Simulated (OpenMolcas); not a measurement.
# C10H18 (decalin) at FNO-MP2/ANO-RCC-VDZ (DKH2, RICD fitting, virtual fraction 0.4)

Aim: the energy change on altering one bond length of C10H18 (decalin) at FNO-MP2/ANO-RCC-VDZ (DKH2, RICD fitting, virtual fraction 0.4), from 2 runs. 

The calculation is run with OpenMolcas 26.06.

## Step 1: Starting point

C10H18: 28 atoms, total charge 0, spin state singlet. SMILES: `C1CCC2CCCCC2C1`. The shape is that of a GFN2-xTB optimisation. 

Some bond lengths: C1–C2 1.533 Å, C2–C3 1.536 Å, C3–C4 1.528 Å, C4–C5 1.532 Å, C5–C6 1.523 Å, C6–C7 1.523 Å, C7–C8 1.523 Å, C4–C9 1.539 Å, C8–C9 1.532 Å, C1–C10 1.525 Å, C9–C10 1.542 Å, C1–H11 1.092 Å, C1–H12 1.092 Å, C2–H13 1.092 Å, C2–H14 1.092 Å, C3–H15 1.089 Å. Some angles: C1–C2–C3 111.8°, C2–C1–C10 110.7°, C2–C3–C4 110.0°, C3–C4–C5 113.9°, C3–C4–C9 109.4°, C5–C4–C9 111.9°, C4–C5–C6 113.3°, C5–C6–C7 109.4°, C6–C7–C8 109.5°, C7–C8–C9 112.4°.

## Step 2: A single-point energy at FNO-MP2/ANO-RCC-VDZ (DKH2, RICD fitting, virtual fraction 0.4)

Input file job.inp:

```
>>> EXPORT MOLCAS_PRINT=2

&GATEWAY
 COORD
 28
 bohr
 C      4.76108938     0.05466978     1.04061549
 C      3.66894107     2.72432367     1.31411555
 C      0.78690086     2.74889011     0.96529100
 C     -0.31513073     0.17402488     1.66734315
 C     -3.18753334     0.18734745     2.02323528
 C     -4.63975007     0.36825093    -0.45597202
 C     -3.89395076    -1.82407704    -2.16568283
 C     -1.06971727    -1.69869371    -2.70862004
 C      0.52547614    -1.80168378    -0.29389021
 C      3.33389262    -1.42878413    -0.97587347
 H      6.75760393     0.17387370     0.53278938
 H      4.64912311    -0.95104247     2.83800959
 H      4.15643371     3.45770748     3.17938862
 H      4.53577734     3.97131614    -0.08173065
 H      0.31851334     3.18895063    -0.99051885
 H     -0.04631719     4.22314105     2.14234471
 H      0.49342639    -0.35035522     3.50067985
 H     -3.70747258     1.75355246     3.26427511
 H     -3.73610193    -1.56522235     2.97097072
 H     -4.21550655     2.15551610    -1.39448560
 H     -6.66765297     0.32234948    -0.07532448
 H     -4.94979743    -1.74419832    -3.93766012
 H     -4.35054638    -3.60977374    -1.23504941
 H     -0.67484010     0.05665399    -3.72036051
 H     -0.51319292    -3.25985315    -3.93989000
 H      0.27058988    -3.67330633     0.55548499
 H      3.47575436    -0.39149456    -2.75467267
 H      4.23400697    -3.26208303    -1.26477480
 BASIS
 ANO-RCC-VDZ
 GROUP
 NoSym
 RICD

&SEWARD

&SCF
 PRORBITALS
 0

&MBPT2
 FNOMP2
 0.4
 DOMP2
 FROZEN
 10
```

Command:

```sh
$ export MOLCAS_MEM=1860
$ pymolcas job.inp > job.log
```

What it wrote:

```text
--- Start Module: gateway ---

                                              &GATEWAY

                       available to each process: 1.9 GB of memory, 1 thread

++    Symmetry information:
      ---------------------

                    Character Table for C1

                             E
                    a        1  x, y, xy, Rz, z, xz, Ry, yz, Rx, I
--

++    Basis set information:
      ----------------------

      Basis set label: C.ANO-RCC...3S2P.

      Electronic valence basis set:
      ------------------
      Associated Effective Charge   6.000000 au
      Associated Actual Charge      6.000000 au
      Nuclear Model: Point charge

      Shell  nPrim  nBasis  Cartesian Spherical Contaminant
         s      14       3        X
         p       9       2        X

      Basis set label: H.ANO-RCC...2S.

      Electronic valence basis set:
      ------------------
      Associated Effective Charge   1.000000 au
      Associated Actual Charge      1.000000 au
      Nuclear Model: Point charge

      Shell  nPrim  nBasis  Cartesian Spherical Contaminant
         s       8       2        X
--

++    Molecular structure info:
      -------------------------

                    ************************************************
                    **** Cartesian Coordinates / bohr, angstrom ****
                    ************************************************

     Center  Label                x              y              z                     x              y              z
        1      C1               4.761089       0.054670       1.040615              2.519460       0.028930       0.550670
        2      C2               3.668941       2.724324       1.314116              1.941520       1.441650       0.695400
        3      C3               0.786901       2.748890       0.965291              0.416410       1.454650       0.510810
[... 24 lines of this table left out ...]
       28      H28              4.234007      -3.262083      -1.264775              2.240540      -1.726220      -0.669290

                    *************************************************
                    **** InterNuclear Distances / bohr, angstrom ****
                    *************************************************

     Atom centers         bohr        angstrom
   15 H15       3 C3      2.058697        1.089415
   16 H16       3 C3      2.062310        1.091328
   12 H12       1 C1      2.062673        1.091519
   28 H28      10 C10
   13 H13       2 C2      2.062703        1.091536
   14 H14       2 C2
   20 H20       6 C6      2.062791        1.091582
   11 H11       1 C1      2.063533        1.091974
   21 H21       6 C6      2.063829        1.092131
[... 85 lines of this table left out ...]
    7 C7        5 C5      4.700193        2.487235
    8 C8        6 C6
   20 H20      18 H18     4.703586        2.489031
   18 H18      17 H17     4.704239        2.489376
   22 H22      21 H21     4.705240        2.489906
[... 64 lines of this table left out ...]
   12 H12       3 C3      5.666863        2.998775
--

            Nuclear Potential Energy            587.64842644 au

--- Stop Module: gateway /rc=_RC_ALL_IS_WELL_ ---

--- Start Module: seward ---

                                              &SEWARD

                       available to each process: 1.9 GB of memory, 1 thread

               SEWARD will generate:
                  Multipole Moment integrals up to order  2
                  Kinetic Energy integrals
                  Nuclear Attraction integrals (point charge)
                  One-Electron Hamiltonian integrals
                  Velocity integrals
                  Relativistic Douglas-Kroll-Hess integrals:
                    - Parametrization         : EXP
                    - DKH order of Hamiltonian: 2
                    - DKH order of Properties : 0
                         - multipole moment operators
                         - electric potential operators
                         - contact operators
                  Orbital angular momentum around ( -0.0024  -0.0394   0.0327 )
                  Velocity quadrupole around ( -0.0024  -0.0394   0.0327 )
                  Atomic mean-field integrals
                  RI decomposed two-electron repulsion integrals stored Cholesky style
                   - acCD auxiliary basis
                   - CD Threshold:   1.00E-04

                   Integrals are discarded if absolute value <: 1.00E-14
                   Integral cutoff threshold is set to       <: 1.00E-16

            Nuclear Potential Energy            587.64842644 au

      Basis set specifications :
      Symmetry species         a
      Basis functions          126

--- Stop Module: seward /rc=_RC_ALL_IS_WELL_ ---
--- Module seward spent 3 seconds ---

--- Start Module: scf ---

                                                &SCF

                       available to each process: 1.9 GB of memory, 1 thread

++    Input section:
      --------------

      Header of the integral files:

      Cartesian coordinates in angstrom:
      -----------------------------------------------------
      No.  Label        X            Y            Z
      -----------------------------------------------------
       1   C1         2.51946000   0.02893000   0.55067000
       2   C2         1.94152000   1.44165000   0.69540000
       3   C3         0.41641000   1.45465000   0.51081000
[... 24 lines of this table left out ...]
      28   H28        2.24054000  -1.72622000  -0.66929000
      -----------------------------------------------------
      Nuclear repulsion energy =  587.64842644
--

++    Orbital specifications:
      -----------------------

[... 38 lines left out ...]
++ Convergence information
                                   SCF        iterations: Energy and convergence statistics
[... 14 lines left out ...]
       Convergence after  10 Iterations
[... 3 lines left out ...]
 *                                             SCF/KS-DFT Program, Final results                                             *
 *                                                       Final Results                                                       *
[... 62 lines left out ...]
      Total        0.0828   0.0821   0.0775   0.0767   0.0815   0.0724   0.0772   0.0844
--

++    Natural Bond Order analysis
      ---------------------------
      Based on LoProp computed density
      -------------------------------------------------------------------------------------
      Atom A       Atom B       Bond Order
      -------------------------------------------------------------------------------------
      NBO located      1.000 non-bonded electrons on atom C1
      NBO located      1.000 non-bonded electrons on atom C2
      NBO located      1.000 non-bonded electrons on atom C3
      NBO located      0.999 non-bonded electrons on atom C4
      NBO located      1.000 non-bonded electrons on atom C5
      NBO located      1.000 non-bonded electrons on atom C6
      NBO located      1.000 non-bonded electrons on atom C7
      NBO located      1.000 non-bonded electrons on atom C8
      NBO located      0.999 non-bonded electrons on atom C9
      NBO located      1.000 non-bonded electrons on atom C10
      The remaining   36.382 electrons are to be considered as diffuse
--

++    Molecular properties:
      ---------------------

      Charge (e):
                      =   -0.0000
      Dipole Moment (debye):
      Origin of the operator (angstrom)=   -0.0013   -0.0209    0.0173
                   X=  5.1773E-02               Y= -3.3512E-02               Z=  4.2174E-02           Total=  7.4714E-02
      Quadrupole Moment (debye*angstrom):
      Origin of the operator (angstrom)=   -0.0013   -0.0209    0.0173
                  XX= -6.7884E+01              XY= -7.6236E-02              XZ= -1.5055E-01              YY= -6.6905E+01
                  YZ= -4.6684E-01              ZZ= -6.6866E+01
      In traceless form (debye*angstrom)
                  XX= -9.9801E-01              XY= -1.1435E-01              XZ= -2.2583E-01              YY=  4.6990E-01
                  YZ= -7.0026E-01              ZZ=  5.2811E-01
--

--- Stop Module: scf /rc=_RC_ALL_IS_WELL_ ---
--- Module scf spent 4 seconds ---

--- Start Module: mbpt2 ---

                                               &MBPT2

                       available to each process: 1.9 GB of memory, 1 thread

WARNING!
Default frozen orbitals as non valence orbitals is overwritten by user input.
Default values:  10

      Cartesian coordinates in angstrom:
      -----------------------------------------------------
      No.  Label        X            Y            Z
      -----------------------------------------------------
       1   C1         2.51946000   0.02893000   0.55067000
       2   C2         1.94152000   1.44165000   0.69540000
       3   C3         0.41641000   1.45465000   0.51081000
[... 24 lines of this table left out ...]
      28   H28        2.24054000  -1.72622000  -0.66929000
      -----------------------------------------------------
      Nuclear repulsion energy =  587.64842644

      Contents of RUNFILE file:
      -------------------------

      Symmetry species                           1
                                                 a
      Number of basis functions                126
      Frozen occupied orbitals                  10
      Active occupied orbitals                  29
      Active external orbitals                  87
      Deleted external orbitals                  0

      Reference numbers of frozen occupied orbitals according to the original input sequence
      symmetry species 1                        1  2  3  4  5  6  7  8  9 10

      Energies of the active occupied orbitals

      symmetry species 1                    -1.148129     -1.082362     -1.033462     -0.998986     -0.969122
                                            -0.863126     -0.836684     -0.816857     -0.773160     -0.710947
                                            -0.673215     -0.643059     -0.612107     -0.610219     -0.595539
                                            -0.582457     -0.553636     -0.526948     -0.516831     -0.513798
                                            -0.506564     -0.488568     -0.479414     -0.471079     -0.463338
                                            -0.448096     -0.416367     -0.406493     -0.403422

      Energies of the active external orbitals

      symmetry species 1                     0.093375      0.109231      0.111544      0.120445      0.161846
                                             0.165508      0.173309      0.200657      0.207832      0.240539
                                             0.266885      0.270780      0.289615      0.307166      0.316589
                                             0.331225      0.350782      0.373706      0.401660      0.410016
[... 13 lines of this table left out ...]
                                             2.383880      2.545113

      ********************************************************************************************************
      *                                               Results                                                *
      ********************************************************************************************************

-------------------------------------------------------
 Start FNO-MP2 section
-------------------------------------------------------

 NOs specified:  40% of the total virtual space
 ------------------------------------------------------
    Symm.     Trace     (Full Dmat)     (Partial Dmat)
 ------------------------------------------------------
       1               0.231390E-01      0.201696E-01
 ------------------------------------------------------
   Sum :               0.231390E-01      0.201696E-01
 ------------------------------------------------------

 Secondary orbitals after selection:  34
 Deleted orbitals after selection:    53

 Energies of the active virtual orbitals

 symmetry species 1                          0.485261      0.499389      0.503011      0.531510      0.541407
                                             0.545838      0.555761      0.568187      0.573997      0.589068
                                             0.612498      0.616831      0.631355      0.637051      0.648714
                                             0.656924      0.658663      0.683776      0.713246      0.717688
                                             0.725276      0.728131      0.742055      0.744169      0.753703
                                             0.762165      0.770631      0.778030      0.786804      0.810192
                                             0.836952      0.851029      0.857783      0.910550

-------------------------------------------------------
 End FNO-MP2 section
-------------------------------------------------------

       SCF energy                           =     -389.2274418382 a.u.
       Second-order correlation energy      =       -0.6088372127 a.u.
       ( Opposite-Spin contribution         =       -0.4917144493 )
       ( Same-Spin contribution             =       -0.1056289238 )
       ( Truncation error estimate          =       -0.0114938397 )

       Total energy                         =     -389.8362790509 a.u.

       Reference weight ( Cref**2 )         =        0.80797

::    Total MBPT2 energy                             -389.8362790509

       Zeroth-order energy (E0)             =      324.9656772225 a.u.

       Shanks-type energy S1(E)             =     -389.8367985169 a.u.

--- Stop Module: mbpt2 /rc=_RC_ALL_IS_WELL_ ---

.##################.
.# Happy landing! #.
.##################.

    Timing: Wall=9.55 User=9.01 System=0.53
```

It took 9.9 s on 1 thread of Arm Neoverse V1, shared host; peak memory 0.085 GiB.

(Part 1 of 2 ends here.)
